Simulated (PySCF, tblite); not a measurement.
**C₃H₉GaSSi: geometry, infrared bands and NMR shifts**

What infrared bands and NMR shifts should C₃H₉GaSSi (`C=[CH][GaH][CH2]S[SiH3]`) show?

Programs: tblite 0.8.0 and PySCF 2.14.0, with density-fitted response routines of our own. Each step states its level of theory. These are calculated values for one molecule in the gas phase, unless marked as measured. Atoms are numbered from 0 throughout.

## 1. The starting structure

15 atoms, charge 0, multiplicity 1; geometry from: force field or distance geometry start.

Bonds of the start (Å): C0–C1 1.31, C1–Ga2 2.03, Ga2–C3 2.00, C3–S4 1.83, S4–Si5 2.15, C0–H6 1.11, C0–H7 1.08, C1–H8 1.09, Ga2–H9 1.54, C3–H10 1.10, C3–H11 1.13, Si5–H12 1.47, Si5–H13 1.49, Si5–H14 1.46.

## 2. Geometry optimisation with GFN2-xTB

Job settings and geometry (Å):

```
{"job": {"kind": "relax", "xc": "GFN2-xTB", "basis": "xTB"}, "charge": 0, "multiplicity": 1}
C     -3.453600     0.311700    -0.239400
C     -2.336900    -0.214500     0.190900
Ga    -0.610400     0.400500    -0.685800
C      0.521000    -1.185600    -0.230500
S      1.819000    -0.844100     1.010700
Si     3.184900     0.506800     0.041700
H     -3.478600     1.065700    -1.053200
H     -4.384500     0.010600     0.215500
H     -2.396100    -0.944200     0.995700
H     -0.327700     1.908700    -0.748200
H      0.913100    -1.269300    -1.250900
H      0.044800    -2.172100     0.033700
H      2.839600     1.863500     0.500900
H      4.536400     0.214900     0.593000
H      3.124500     0.355200    -1.407200
```

Launch:

```
$ OMP_NUM_THREADS=1 python probes_run.py task.json out
```

One launch serves the whole session: the jobs run in the order shown.

Standard output:

```text
step      E/eV     max force
  0    -464.99070    1.836
  1    -465.11813    1.421
  2    -465.28867    1.332
  3    -465.43826    1.338
  4    -465.60683    1.421
  5    -465.68181    1.053
  6    -465.73164    0.503
  7    -465.75246    0.359
  8    -465.76309    0.319
  9    -465.77406    0.335
 10    -465.78490    0.267
 11    -465.79306    0.197
 12    -465.79821    0.183
 13    -465.80189    0.170
 14    -465.80588    0.150
 15    -465.80946    0.136
 16    -465.81175    0.120
 17    -465.81347    0.137
 18    -465.81565    0.144
 19    -465.81864    0.179
 20    -465.82218    0.212
 21    -465.82566    0.209
 22    -465.82868    0.146
 23    -465.83108    0.139
 24    -465.83295    0.093
 25    -465.83427    0.087
 26    -465.83533    0.076
 27    -465.83654    0.100
 28    -465.83813    0.108
 29    -465.84018    0.120
 30    -465.84257    0.119
 31    -465.84495    0.126
 32    -465.84707    0.115
 33    -465.84904    0.122
 34    -465.85109    0.159
 35    -465.85348    0.167
 36    -465.85663    0.173
 37    -465.86051    0.173
 38    -465.86470    0.179
 39    -465.86894    0.162
 40    -465.87319    0.158
 41    -465.87800    0.204
 42    -465.88458    0.311
 43    -465.89215    0.311
 44    -465.89818    0.250
 45    -465.90290    0.199
 46    -465.90483    0.331
 47    -465.91002    0.249
 48    -465.91421    0.178
 49    -465.92641    0.178
 50    -465.93119    0.193
 51    -465.93538    0.192
 52    -465.94037    0.158
 53    -465.94515    0.170
 54    -465.95061    0.190
 55    -465.95607    0.238
 56    -465.96060    0.238
 57    -465.96524    0.292
 58    -465.97082    0.211
 59    -465.97983    0.221
 60    -465.98595    0.261
 61    -465.99178    0.191
 62    -465.99486    0.135
 63    -465.99652    0.103
 64    -465.99765    0.080
 65    -465.99885    0.068
 66    -465.99981    0.069
 67    -466.00062    0.058
 68    -466.00136    0.064
 69    -466.00203    0.060
 70    -466.00276    0.067
 71    -466.00363    0.081
 72    -466.00473    0.089
 73    -466.00605    0.087
 74    -466.00736    0.075
 75    -466.00836    0.060
 76    -466.00909    0.059
 77    -466.00987    0.073
 78    -466.01099    0.072
 79    -466.01229    0.081
 80    -466.01334    0.079
 81    -466.01402    0.064
 82    -466.01466    0.061
 83    -466.01550    0.070
 84    -466.01648    0.066
 85    -466.01726    0.054
 86    -466.01770    0.043
 87    -466.01799    0.043
 88    -466.01835    0.043
 89    -466.01891    0.045
 90    -466.01939    0.042
 91    -466.01964    0.029
 92    -466.01976    0.030
 93    -466.01988    0.031
 94    -466.02009    0.035
 95    -466.02041    0.050
 96    -466.02081    0.065
 97    -466.02117    0.070
 98    -466.02142    0.065
 99    -466.02161    0.048
100    -466.02177    0.027
101    -466.02188    0.020
102    -466.02193    0.019
103    -466.02197    0.018
104    -466.02202    0.018
105    -466.02211    0.026
106    -466.02219    0.024
107    -466.02225    0.024
108    -466.02229    0.021
109    -466.02234    0.021
110    -466.02241    0.029
111    -466.02249    0.030
112    -466.02257    0.021
113    -466.02263    0.019
114    -466.02267    0.020
115    -466.02273    0.024
116    -466.02280    0.027
117    -466.02287    0.017
118    -466.02290    0.010
119    -466.02292    0.012
120    -466.02293    0.012
121    -466.02295    0.010
122    -466.02297    0.014
123    -466.02300    0.015
124    -466.02302    0.012
125    -466.02303    0.010
126    -466.02304    0.006
```

Hardware: 1 thread of Arm Neoverse N1, shared host.

Step by step: (not every step is listed)

```tsv
step	energy from step 0 (eV)	largest force (eV/Å)
0	0.0000	1.8356
1	-0.1274	1.4210
2	-0.2980	1.3315
3	-0.4476	1.3379
4	-0.6161	1.4209
5	-0.6911	1.0527
6	-0.7409	0.5026
7	-0.7618	0.3595
8	-0.7724	0.3188
19	-0.8279	0.1792
30	-0.8519	0.1189
41	-0.8873	0.2037
52	-0.9497	0.1575
63	-1.0058	0.1031
74	-1.0167	0.0751
85	-1.0266	0.0544
96	-1.0301	0.0652
107	-1.0315	0.0245
118	-1.0322	0.0103
121	-1.0322	0.0100
122	-1.0323	0.0145
123	-1.0323	0.0148
124	-1.0323	0.0120
125	-1.0323	0.0102
126	-1.0323	0.0065
```

Close pairs (by a distance rule), those that changed most:

```tsv
bond	before (Å)	after (Å)	change (Å)
Ga2–S4	3.214	2.532	-0.681
C3–S4	1.828	1.885	+0.057
Ga2–H9	1.536	1.570	+0.034
C1–Ga2	2.032	1.999	-0.033
C3–H11	1.127	1.094	-0.033
Si5–H13	1.489	1.457	-0.031
C0–H6	1.110	1.085	-0.025
C0–C1	1.307	1.329	+0.022
```

The final coordinates are the input of the step that follows.

## 3. Vibrational analysis with GFN2-xTB

Job settings and geometry (Å):

```
{"job": {"kind": "ir", "xc": "GFN2-xTB", "basis": "xTB"}, "charge": 0, "multiplicity": 1}
C     -3.169216     0.731538     0.096217
C     -2.307739    -0.277690     0.172937
Ga    -0.517717    -0.134533    -0.705104
C      0.816047    -1.630759    -0.598025
S      1.325340    -0.676066     0.945107
Si     2.667796     0.808824     0.111930
H     -2.926015     1.632903    -0.456264
H     -4.145301     0.716546     0.564707
H     -2.587361    -1.168929     0.736829
H     -0.114958     1.205910    -1.415339
H      1.713264    -1.830187    -1.183270
H      0.433750    -2.578404    -0.206787
H      2.085226     2.132745     0.318292
H      3.881422     0.591071     0.888333
H      2.841048     0.485019    -1.302786
```

Standard output:

```text
mode    cm-1     km/mol
  1      32.6      1.38
  2      51.4      0.46
  3      60.2      1.37
  4      79.2      0.50
  5      99.7      1.45
  6     145.2     27.52
  7     203.4     10.07
  8     233.2      3.79
  9     395.3      3.07
 10     424.3    104.93
 11     468.9      7.14
 12     482.2     86.63
 13     506.9     79.08
 14     540.1     99.96
 15     541.2     37.82
 16     566.3     47.87
 17     611.0    163.47
 18     635.2     64.74
 19     739.6    112.36
 20     743.2    155.45
 21     766.0    456.17
 22     912.5     16.47
 23     964.9     12.72
 24     982.2      8.66
 25    1023.2     12.71
 26    1039.7      4.55
 27    1216.7     23.66
 28    1393.1      7.80
 29    1397.6      0.63
 30    1588.7    290.55
 31    1633.5    102.65
 32    2269.1    114.09
 33    2276.9    220.34
 34    2325.5    201.81
 35    2924.0      6.46
 36    2931.2     43.64
 37    2958.1     26.40
 38    3007.5     20.39
 39    3039.2     68.28
```

The strongest bands and the atoms that carry them (share of the mass-weighted mode):

```tsv
cm⁻¹	km/mol	atoms
611	163.5	H9 67 %, C3 12 %
740	112.4	H14 61 %, H12 21 %, H13 14 %
743	155.4	H13 42 %, H12 37 %, H14 16 %
766	456.2	H13 41 %, H12 30 %, H14 22 %
1589	290.6	H9 68 %, C0 16 %
2269	114.1	H14 85 %, H12 13 %
2277	220.3	H12 84 %, H14 12 %
2326	201.8	H13 96 %
```

## 4. Nuclear shieldings: PBE0/pcSseg-1

Settings changed since step 3:

```diff
@@ -1,2 +1,2 @@
-{"job": {"kind": "ir", "xc": "GFN2-xTB", "basis": "xTB"}, "charge": 0, "multiplicity": 1}
+{"job": {"kind": "nmr", "xc": "PBE0", "basis": "pcSseg-1"}, "charge": 0, "multiplicity": 1}
 C     -3.169216     0.731538     0.096217
```

Method: GIAO PBE0/pcSseg-1 NMR shielding, non-relativistic, gas phase.

Standard output:

```text
coarse grid: 57936 points
cycle   1  E = -2731.2356903141  dE = -2.369e-01  |g| = 9.948e-01  |ddm| = 3.624e+00
cycle   2  E = -2731.1776937080  dE =  5.800e-02  |g| = 1.164e+00  |ddm| = 1.161e+00
cycle   3  E = -2731.3288111807  dE = -1.511e-01  |g| = 8.306e-02  |ddm| = 7.480e-01
cycle   4  E = -2731.3297313198  dE = -9.201e-04  |g| = 3.150e-02  |ddm| = 9.286e-02
cycle   5  E = -2731.3299757811  dE = -2.445e-04  |g| = 1.072e-02  |ddm| = 3.349e-02
cycle   6  E = -2731.3300049809  dE = -2.920e-05  |g| = 2.020e-03  |ddm| = 1.076e-02
cycle   7  E = -2731.3300060561  dE = -1.075e-06  |g| = 7.029e-04  |ddm| = 3.111e-03
final grid: 118936 points
cycle   8  E = -2731.3300442600  dE =  1.075e-07  |g| = 1.027e-03  |ddm| = 2.202e-03
cycle   9  E = -2731.3300438567  dE =  4.032e-07  |g| = 1.594e-03  |ddm| = 2.319e-03
cycle  10  E = -2731.3300445469  dE = -6.902e-07  |g| = 1.313e-04  |ddm| = 1.394e-03
cycle  11  E = -2731.3300445515  dE = -4.520e-09  |g| = 1.868e-05  |ddm| = 1.112e-04
cycle  12  E = -2731.3300445515  dE = -7.321e-11  |g| = 5.541e-06  |ddm| = 2.194e-05
converged SCF energy = -2731.3300445515

GIAO shielding tensors (ppm)
atom      isotropic    diamagn.    paramagn.     s11        s22        s33       span
  0 C       38.385     254.122    -215.737    -93.177     49.299    159.033    252.211
  1 C       35.516     260.198    -224.682    -78.084     13.818    170.812    248.896
  2 Ga    1526.118    2639.451   -1113.333   1330.352   1405.702   1842.300    511.948
  3 C      164.188     257.706     -93.517    134.247    165.825    192.493     58.246
  4 S      845.034    1059.730    -214.696    639.931    906.790    988.380    348.448
  5 Si     386.248     879.204    -492.956    338.263    375.229    445.250    106.987
  6 H       25.217      31.943      -6.726     20.967     23.816     30.867      9.901
  7 H       24.794      27.902      -3.108     21.351     24.112     28.919      7.568
  8 H       24.962      31.659      -6.697     21.786     23.818     29.280      7.494
  9 H       27.147      30.436      -3.289     20.093     23.817     37.531     17.438
 10 H       29.545      32.268      -2.724     23.699     27.293     37.642     13.943
 11 H       29.550      32.336      -2.786     24.302     25.589     38.758     14.456
 12 H       26.778      29.001      -2.224     21.838     25.479     33.015     11.177
 13 H       26.854      28.424      -1.571     22.021     24.557     33.983     11.962
 14 H       27.413      29.550      -2.137     23.930     26.039     32.270      8.340
```

Run time: 53 s. Hardware: 1 thread of Arm Neoverse N1, shared host; peak memory 0.78 GiB.

Shifts follow as δ = σ(reference) − σ, with reference shieldings (ppm) from runs at the same level and on the same kind of geometry: 1H TMS 31.72, 13C TMS 186.9, 29Si TMS 349.2, 33S CS2 504. The references are single molecules in the gas phase. Atoms listed in one row are averaged.

```tsv
atoms	environment	σ (ppm)	δ (ppm)
C1	alkene CH	35.5	151.4
C0	terminal =CH2 carbon	38.4	148.5
C3	sp3 CH2 bonded to Ga and S	164.2	22.7
H7	hydrogen on a terminal =CH2 carbon	24.79	6.92
H8	hydrogen on an alkene CH	24.96	6.76
H6	hydrogen on a terminal =CH2 carbon	25.22	6.50
H12, H13, H14	hydrogen on a silicon bonded to S	27.01	4.70
H9		27.15	4.57
H10, H11	hydrogen on an sp3 CH2 bonded to Ga and S	29.55	2.17
Ga2		1526	–
S4		845	-341
Si5	silicon bonded to S, 3 H	386.2	-37.1
```

Charges from the same density, by scheme (e):

```tsv
atoms	Mulliken	IAO	Hirshfeld	ESP fit
C0	-0.15	-0.27	-0.10	-0.35
C1	-0.54	-0.40	-0.17	-0.38
Ga2	0.73	0.52	0.33	0.59
C3	-0.62	-0.60	-0.19	-0.67
S4	-0.31	-0.10	-0.04	-0.21
Si5	0.47	0.55	0.31	0.46
```

Mayer bond orders: C0–C1 1.95, C1–Ga2 0.81, Ga2–C3 0.73, C3–S4 0.90, S4–Si5 0.85.

## 5. Outcome

```
                                                              quantity                                   value
                             strongest single infrared mode (GFN2-xTB)                    766 cm⁻¹, 456 km/mol
                                          zero-point energy (GFN2-xTB)                           60.3 kcal/mol
                                13C shifts against TMS (PBE0/pcSseg-1)                  151.4, 148.5, 22.7 ppm
1H shifts against TMS (PBE0/pcSseg-1, means over atoms taken as alike)  6.92, 6.76, 6.50, 4.70, 4.57, 2.17 ppm
                                33S shifts against CS2 (PBE0/pcSseg-1)                                -341 ppm
                               29Si shifts against TMS (PBE0/pcSseg-1)                               -37.1 ppm
                                      shieldings of Ga (PBE0/pcSseg-1)                          Ga2 1526.1 ppm
```

In words: Relaxing lowered the energy by 1.032 eV in 126 steps; the close pair that moved most is Ga2–S4, from 3.214 to 2.532 Å. No mode is imaginary among the 39: a minimum at this level. The strongest single mode, at 766 cm⁻¹, is spread over several atoms, H13, H12, H14 among them. Unscaled tight-binding wavenumbers are off by several per cent, some by more. Its intensities can rank the bands wrongly. C1 (alkene CH) lies farthest downfield among carbon, at 151.4 ppm; as expected for a trigonal carbon in a double bond. At PBE0/pcSseg-1: Shielding is most anisotropic at Ga2 (span 512 ppm, paramagnetic term -1113 ppm). Spin-orbit coupling is left out, which matters for shieldings and couplings at and beside the heavy atoms.
